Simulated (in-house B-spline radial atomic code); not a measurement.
# Ts⁵⁵⁺: ionisation energy by several methods

How far do functionals differ on the ionisation energy of Ts⁵⁵⁺? Each run solves Ts⁵⁵⁺ and then the next ion ([Kr] 4d10 4f14 5s1).

Method: scalar-relativistic (X2C), several functionals, spin-polarised; spherical all-electron atom at the radial basis limit. Code: in-house B-spline radial atomic code version 1.

## Step 1: The system

```
element       : tennessine (Z = 117)
charge        : +55
electrons     : 62
configuration : [Kr] 4d10 4f14 5s2
nucleus       : Fermi, rms radius 6.129 fm
```

Outer shells as boxes (Hund's rule):

[Kr] 4d10 4f14 5s2
```
[Kr] core
4d [↑↓][↑↓][↑↓][↑↓][↑↓]
4f [↑↓][↑↓][↑↓][↑↓][↑↓][↑↓][↑↓]
5s [↑↓]
```

Where spins are not typed, each open shell is filled with up spins first.

The configuration is taken from the isoelectronic series, and need not be the lowest at this charge.

## Step 2: r2SCAN

Settings, as recorded:

```ini
Z = 117
electrons = 62.0
configuration = [Kr] 4d10 4f14 5s2
hamiltonian = x2c
method = r2scan
spin_polarised = True
nucleus = fermi
rms_radius = 6.128898200322215
mass_number = 294
atomic_mass = 294.21084
speed_of_light = 137.035999084
```

The program writes no log. Results of the run, from its result record (rounded, main fields):

```text
status: converged
scf [iteration, energy, orbital gradient]:
  - [1, -51163.585385, 0.312]
  - [2, -51163.6054274, 0.00304]
  - [3, -51163.6054333, 0.00139]
  - [4, -51163.6054341, 0.00065]
  - [5, -51163.6054342, 4.93e-05]
  - [6, -51163.6054342, 1.37e-05]
  - [7, -51163.6054342, 3.39e-07]
energy [hartree]: {"total": -51163.6054342, "kinetic": 77937.2634615, "nuclear": -140461.617769, "coulomb": 12047.7776953, "xc": -687.028822424}
orbitals [hartree, bohr; up spins, the down spins are equal]:
  - ["name", "occ", "eps", "<r>", "<r^2>", "<1/r>", "r_max"]
  - ["1s up", 1.0, -8022.5754, 0.0078926, 9.7018e-05, 270.77, 0.0034658]
  - ["2s up", 1.0, -1740.4198, 0.036389, 0.0016497, 69.057, 0.030963]
  - ["2p up", 3.0, -1311.36, 0.03781, 0.0017846, 35.283, 0.028547]
  - ["3s up", 1.0, -534.31561, 0.097978, 0.01118, 22.637, 0.091525]
  - ["3p up", 3.0, -419.81059, 0.10791, 0.013668, 13.934, 0.1002]
  - ["3d up", 5.0, -347.42724, 0.10188, 0.012123, 11.755, 0.084304]
  - ["4s up", 1.0, -213.21285, 0.20872, 0.049422, 9.2868, 0.20261]
  - ["4p up", 3.0, -175.28429, 0.23389, 0.062302, 6.4125, 0.2272]
  - ["4d up", 5.0, -147.7545, 0.24228, 0.067386, 5.524, 0.23147]
  - ["4f up", 7.0, -125.51759, 0.22632, 0.058395, 5.1201, 0.19239]
  - ["5s up", 1.0, -109.81478, 0.38423, 0.16523, 4.5778, 0.38698]
sum_r [bohr^k]: {"-1": 1330.901, "1": 10.35821, "2": 2.534299}
radius_at_0.001 [bohr]: 0.8773
radius_enclosing [bohr]: {"0.5": 0.151, "0.9": 0.3158, "0.99": 0.478}
slater [hartree]:
  F0(4f up,4f up): 3.9958
  F2(4f up,4f up): 2.1306
  F4(4f up,4f up): 1.3941
  F6(4f up,4f up): 1.0213
  F0(4f up,4f down): 3.9958
  F2(4f up,4f down): 2.1306
  F4(4f up,4f down): 1.3941
  F6(4f up,4f down): 1.0213
  F0(4f up,5s up): 2.7607
  G3(4f up,5s up): 0.33683
  F0(4f up,5s down): 2.7607
  F0(4f down,4f down): 3.9958
  F2(4f down,4f down): 2.1306
  F4(4f down,4f down): 1.3941
  F6(4f down,4f down): 1.0213
  F0(4f down,5s up): 2.7607
  F0(4f down,5s down): 2.7607
  G3(4f down,5s down): 0.33683
  F0(5s up,5s up): 2.3297
  F0(5s up,5s down): 2.3297
  F0(5s down,5s down): 2.3297
ionisation_energy [hartree]: 110.798518
```

Run time: 0.47 s. Hardware: 1 thread, shared host.

The run also solves the next ion with the same method; the record keeps the difference, ionisation_energy. radius_at_0.001 is where the density falls to 0.001 electrons per bohr³. Meta-GGA runs start from a PBE run whose iterations are not counted.

Radial density 4πr²n(r) and radial functions P(r) = rR(r):

```
r (bohr)      4πr²n  4f down  5s down
0.000952      150.5   0.0000   0.5827
 0.00140      184.6   0.0000   0.6306
 0.00204      213.3   0.0000   0.6507
 0.00299      228.8   0.0000   0.6227
 0.00438      221.5   0.0001   0.5177
 0.00642      191.0   0.0004   0.3064
 0.00941      158.9   0.0015  -0.0201
  0.0138      165.9   0.0054  -0.4075
  0.0202      221.1   0.0193  -0.6793
  0.0296      248.3   0.0646  -0.5532
  0.0433      199.8   0.1953   0.1233
  0.0634      207.4   0.5167   0.8710
  0.0929      238.9   1.1296   0.5490
   0.136      164.9   1.8965  -0.8861
   0.199      179.0   2.2479  -0.9780
   0.292      107.8   1.6606   1.1694
   0.428      20.28   0.6374   1.9104
   0.627      1.025   0.0937   0.6395
   0.918   0.004192   0.0033   0.0447
    1.34  2.978e-07   0.0000   0.0004
```

Clear maxima of the radial density (full grid of the record): 0.0030, 0.030, 0.093, 0.20 bohr.

X-ray form factor of the spherical density:

```
sinθ/λ (1/Å)  f (electrons)
           0         62.000
         0.1         61.814
         0.2         61.260
         0.3         60.353
         0.4         59.118
         0.6         55.798
         0.8         51.619
           1         46.946
         1.4         37.450
         1.8         29.295
         2.5         19.991
           4         12.725
           6          8.026
```

## Step 3: SCAN

The settings differ from step 2 so:

```diff
@@ -4,3 +4,3 @@
 hamiltonian = x2c
-method = r2scan
+method = scan,scan
 spin_polarised = True
```

Result record:

```text
status: converged
scf [iteration, energy, orbital gradient]:
  - [1, -51164.8740459, 0.625]
  - [2, -51164.9065069, 0.00482]
  - [3, -51164.9065093, 0.00242]
  - [4, -51164.9065099, 0.00122]
  - [5, -51164.9065101, 2.05e-05]
  - [6, -51164.9065101, 3.93e-06]
  - [7, -51164.9065101, 4.23e-07]
energy [hartree]: {"total": -51164.9065101, "kinetic": 77937.3697733, "nuclear": -140462.185897, "coulomb": 12048.2579733, "xc": -688.348360066}
orbitals [hartree, bohr; up spins, the down spins are equal]:
  - ["name", "occ", "eps", "<r>"]
  - ["1s up", 1.0, -8022.6705, 0.0078926]
  - ["2s up", 1.0, -1740.4736, 0.036384]
  - ["2p up", 3.0, -1311.3748, 0.037805]
  - ["3s up", 1.0, -534.24989, 0.097969]
  - ["3p up", 3.0, -419.73894, 0.1079]
  - ["3d up", 5.0, -347.35386, 0.10188]
  - ["4s up", 1.0, -213.2083, 0.20875]
  - ["4p up", 3.0, -175.29217, 0.23385]
  - ["4d up", 5.0, -147.73828, 0.24224]
  - ["4f up", 7.0, -125.49775, 0.22629]
  - ["5s up", 1.0, -109.77943, 0.38481]
sum_r [bohr^k]: {"-1": 1330.899, "1": 10.35812, "2": 2.534535}
ionisation_energy [hartree]: 110.756826
```

Run time: 0.47 s. Hardware: 1 thread, shared host.

## Step 4: TPSSh

The settings differ from step 3 so:

```diff
@@ -4,3 +4,3 @@
 hamiltonian = x2c
-method = scan,scan
+method = tpssh
 spin_polarised = True
```

Result record:

```text
status: converged
scf [iteration, energy, orbital gradient]:
  - [1, -51162.9161916, 0.188]
  - [2, -51162.9257228, 0.00245]
  - [3, -51162.9257308, 0.00101]
  - [4, -51162.9257317, 0.000434]
  - [5, -51162.9257319, 5.79e-05]
  - [6, -51162.9257319, 2.66e-05]
  - [7, -51162.9257319, 1.64e-05]
  - [8, -51162.9257319, 2.52e-06]
  - [9, -51162.9257319, 1.2e-06]
  - [10, -51162.9257319, 4.82e-08]
energy [hartree]: {"total": -51162.9257319, "kinetic": 77939.3812631, "nuclear": -140463.300741, "coulomb": 12047.2987708, "exact_exchange": -67.3666248291, "xc": -618.938400346}
orbitals [hartree, bohr; up spins, the down spins are equal]:
  - ["name", "occ", "eps", "<r>"]
  - ["1s up", 1.0, -8023.9477, 0.0078904]
  - ["2s up", 1.0, -1739.7895, 0.036386]
  - ["2p up", 3.0, -1310.9547, 0.037801]
  - ["3s up", 1.0, -533.79759, 0.097989]
  - ["3p up", 3.0, -419.49382, 0.10792]
  - ["3d up", 5.0, -347.26949, 0.10187]
  - ["4s up", 1.0, -212.97953, 0.20869]
  - ["4p up", 3.0, -175.12231, 0.23398]
  - ["4d up", 5.0, -147.70567, 0.24233]
  - ["4f up", 7.0, -125.57547, 0.22629]
  - ["5s up", 1.0, -109.89142, 0.38456]
sum_r [bohr^k]: {"-1": 1330.939, "1": 10.35926, "2": 2.535191}
ionisation_energy [hartree]: 110.82519
```

Run time: 0.85 s. Hardware: 1 thread, shared host.

## Step 5: exchange-only LDA

The settings differ from step 4 so:

```diff
@@ -4,3 +4,3 @@
 hamiltonian = x2c
-method = tpssh
+method = lda,
 spin_polarised = True
```

Result record:

```text
status: converged
scf [iteration, energy, orbital gradient]:
  - [1, -50858.2830968, 11.9]
  - [2, -51095.1137585, 3.35]
  - [3, -51122.258838, 1.09]
  - [4, -51125.4583846, 0.373]
  - [5, -51125.7971955, 0.125]
  - [6, -51125.8474746, 0.00272]
  - [7, -51125.84749, 1.3e-05]
  - [8, -51125.84749, 7.18e-07]
energy [hartree]: {"total": -51125.84749, "kinetic": 77836.1320574, "nuclear": -140357.777981, "coulomb": 12044.6676288, "xc": -648.869195717}
orbitals [hartree, bohr; up spins, the down spins are equal]:
  - ["name", "occ", "eps", "<r>"]
  - ["1s up", 1.0, -8008.311, 0.0079014]
  - ["2s up", 1.0, -1735.613, 0.036428]
  - ["2p up", 3.0, -1308.907, 0.037815]
  - ["3s up", 1.0, -532.0849, 0.098086]
  - ["3p up", 3.0, -418.43282, 0.10798]
  - ["3d up", 5.0, -346.55076, 0.10186]
  - ["4s up", 1.0, -212.09892, 0.20867]
  - ["4p up", 3.0, -174.41988, 0.23411]
  - ["4d up", 5.0, -147.21695, 0.24245]
  - ["4f up", 7.0, -125.2437, 0.22629]
  - ["5s up", 1.0, -109.8033, 0.38456]
sum_r [bohr^k]: {"-1": 1329.737, "1": 10.3618, "2": 2.536771}
ionisation_energy [hartree]: 110.848759
```

It took 0.25 s on 1 thread, shared host.

## Step 6: PBE

The settings differ from step 5 so:

```diff
@@ -4,3 +4,3 @@
 hamiltonian = x2c
-method = lda,
+method = pbe,pbe
 spin_polarised = True
```

Result record:

```text
status: converged
scf [iteration, energy, orbital gradient]:
  - [1, -50900.280579, 11.8]
  - [2, -51137.8676424, 3.32]
  - [3, -51164.4526704, 1.08]
  - [4, -51167.6084621, 0.368]
  - [5, -51167.9470543, 0.124]
  - [6, -51167.9962316, 0.00266]
  - [7, -51167.9962471, 1.72e-05]
  - [8, -51167.9962471, 6.34e-07]
energy [hartree]: {"total": -51167.9962471, "kinetic": 77973.3490796, "nuclear": -140497.841603, "coulomb": 12047.9439397, "xc": -691.447663223}
orbitals [hartree, bohr; up spins, the down spins are equal]:
  - ["name", "occ", "eps", "<r>"]
  - ["1s up", 1.0, -8016.5743, 0.0078911]
  - ["2s up", 1.0, -1737.5012, 0.036392]
  - ["2p up", 3.0, -1309.2613, 0.037807]
  - ["3s up", 1.0, -532.6963, 0.098005]
  - ["3p up", 3.0, -418.63732, 0.10794]
  - ["3d up", 5.0, -346.67606, 0.10185]
  - ["4s up", 1.0, -212.39836, 0.20857]
  - ["4p up", 3.0, -174.61717, 0.234]
  - ["4d up", 5.0, -147.36696, 0.24235]
  - ["4f up", 7.0, -125.36433, 0.22626]
  - ["5s up", 1.0, -109.8821, 0.38456]
sum_r [bohr^k]: {"-1": 1331.364, "1": 10.35903, "2": 2.535234}
ionisation_energy [hartree]: 110.942941
```

Wall time 0.39 s (1 thread, shared host).

## Step 7: PBE0

The settings differ from step 6 so:

```diff
@@ -4,3 +4,3 @@
 hamiltonian = x2c
-method = pbe,pbe
+method = pbe0
 spin_polarised = True
```

Result record:

```text
status: converged
scf [iteration, energy, orbital gradient]:
  - [1, -50896.9238176, 11.8]
  - [2, -51137.6188788, 3.16]
  - [3, -51161.3113797, 1.04]
  - [4, -51164.245227, 0.365]
  - [5, -51164.5860309, 0.117]
  - [6, -51164.6291691, 0.00238]
  - [7, -51164.6291814, 1.08e-05]
  - [8, -51164.6291814, 6.86e-07]
energy [hartree]: {"total": -51164.6291814, "kinetic": 77945.3153678, "nuclear": -140470.085368, "coulomb": 12048.1836942, "exact_exchange": -168.424930937, "xc": -519.617944625}
orbitals [hartree, bohr; up spins, the down spins are equal]:
  - ["name", "occ", "eps", "<r>"]
  - ["1s up", 1.0, -8029.627, 0.0078897]
  - ["2s up", 1.0, -1742.3051, 0.036387]
  - ["2p up", 3.0, -1312.9561, 0.037806]
  - ["3s up", 1.0, -535.07099, 0.097992]
  - ["3p up", 3.0, -420.53517, 0.10793]
  - ["3d up", 5.0, -348.18777, 0.10187]
  - ["4s up", 1.0, -213.60073, 0.20866]
  - ["4p up", 3.0, -175.60528, 0.23396]
  - ["4d up", 5.0, -148.11515, 0.24226]
  - ["4f up", 7.0, -125.90843, 0.22625]
  - ["5s up", 1.0, -110.05185, 0.38472]
sum_r [bohr^k]: {"-1": 1331.024, "1": 10.35828, "2": 2.534726}
ionisation_energy [hartree]: 110.840037
```

Run time: 0.44 s. Hardware: 1 thread, shared host.

## Step 8: LDA (PW92)

The settings differ from step 7 so:

```diff
@@ -4,3 +4,3 @@
 hamiltonian = x2c
-method = pbe0
+method = lda,pw
 spin_polarised = True
```

Result record:

```text
status: converged
scf [iteration, energy, orbital gradient]:
  - [1, -50866.3406742, 11.9]
  - [2, -51103.4161965, 3.35]
  - [3, -51130.5521361, 1.09]
  - [4, -51133.7521964, 0.373]
  - [5, -51134.0913955, 0.125]
  - [6, -51134.1416522, 0.00272]
  - [7, -51134.1416676, 1.3e-05]
  - [8, -51134.1416676, 7.2e-07]
energy [hartree]: {"total": -51134.1416676, "kinetic": 77838.4361001, "nuclear": -140360.729821, "coulomb": 12045.3412445, "xc": -657.189191604}
orbitals [hartree, bohr; up spins, the down spins are equal]:
  - ["name", "occ", "eps", "<r>"]
  - ["1s up", 1.0, -8008.4951, 0.0079014]
  - ["2s up", 1.0, -1735.7687, 0.036428]
  - ["2p up", 3.0, -1309.0604, 0.037815]
  - ["3s up", 1.0, -532.22382, 0.098084]
  - ["3p up", 3.0, -418.56989, 0.10798]
  - ["3d up", 5.0, -346.6878, 0.10186]
  - ["4s up", 1.0, -212.22574, 0.20866]
  - ["4p up", 3.0, -174.54413, 0.23409]
  - ["4d up", 5.0, -147.33985, 0.24243]
  - ["4f up", 7.0, -125.36735, 0.22626]
  - ["5s up", 1.0, -109.90666, 0.38448]
sum_r [bohr^k]: {"-1": 1329.763, "1": 10.36092, "2": 2.536237}
ionisation_energy [hartree]: 110.956752
```

It took 0.25 s on 1 thread, shared host.

## Step 9: The ladder

| method | rung | total energy (hartree) | ΔSCF (eV) | −ε highest (eV) |
| --- | --- | --- | --- | --- |
| exchange-only LDA | LDA | -51125.8475 | 3016.35 | 2987.90 (5s up) |
| LDA (PW92) | LDA | -51134.1417 | 3019.29 | 2990.71 (5s up) |
| PBE | GGA | -51167.9962 | 3018.91 | 2990.04 (5s up) |
| r2SCAN | meta-GGA | -51163.6054 | 3014.98 | 2988.21 (5s up) |
| SCAN | meta-GGA | -51164.9065 | 3013.85 | 2987.25 (5s up) |
| TPSSh | global hybrid | -51162.9257 | 3015.71 | 2990.30 (5s up) |
| PBE0 | global hybrid | -51164.6292 | 3016.11 | 2994.66 (5s up) |

For the ionisation energy the methods span 5.44 eV, from SCAN (3013.85 eV) to LDA (PW92) (3019.29 eV), which is 0.18 % of the mean. No tabulated value is at hand. Relativistic terms that a run leaves out are large in so heavy an atom.

What each method cost (CPU seconds, one thread, shared host; runs marked * also made radial tables):

| method | CPU time |
| --- | --- |
| exchange-only LDA | 0.25 s |
| LDA (PW92) | 0.25 s |
| PBE | 0.39 s |
| PBE0 | 0.44 s |
| r2SCAN* | 0.47 s |
| SCAN* | 0.47 s |
| TPSSh* | 0.83 s |
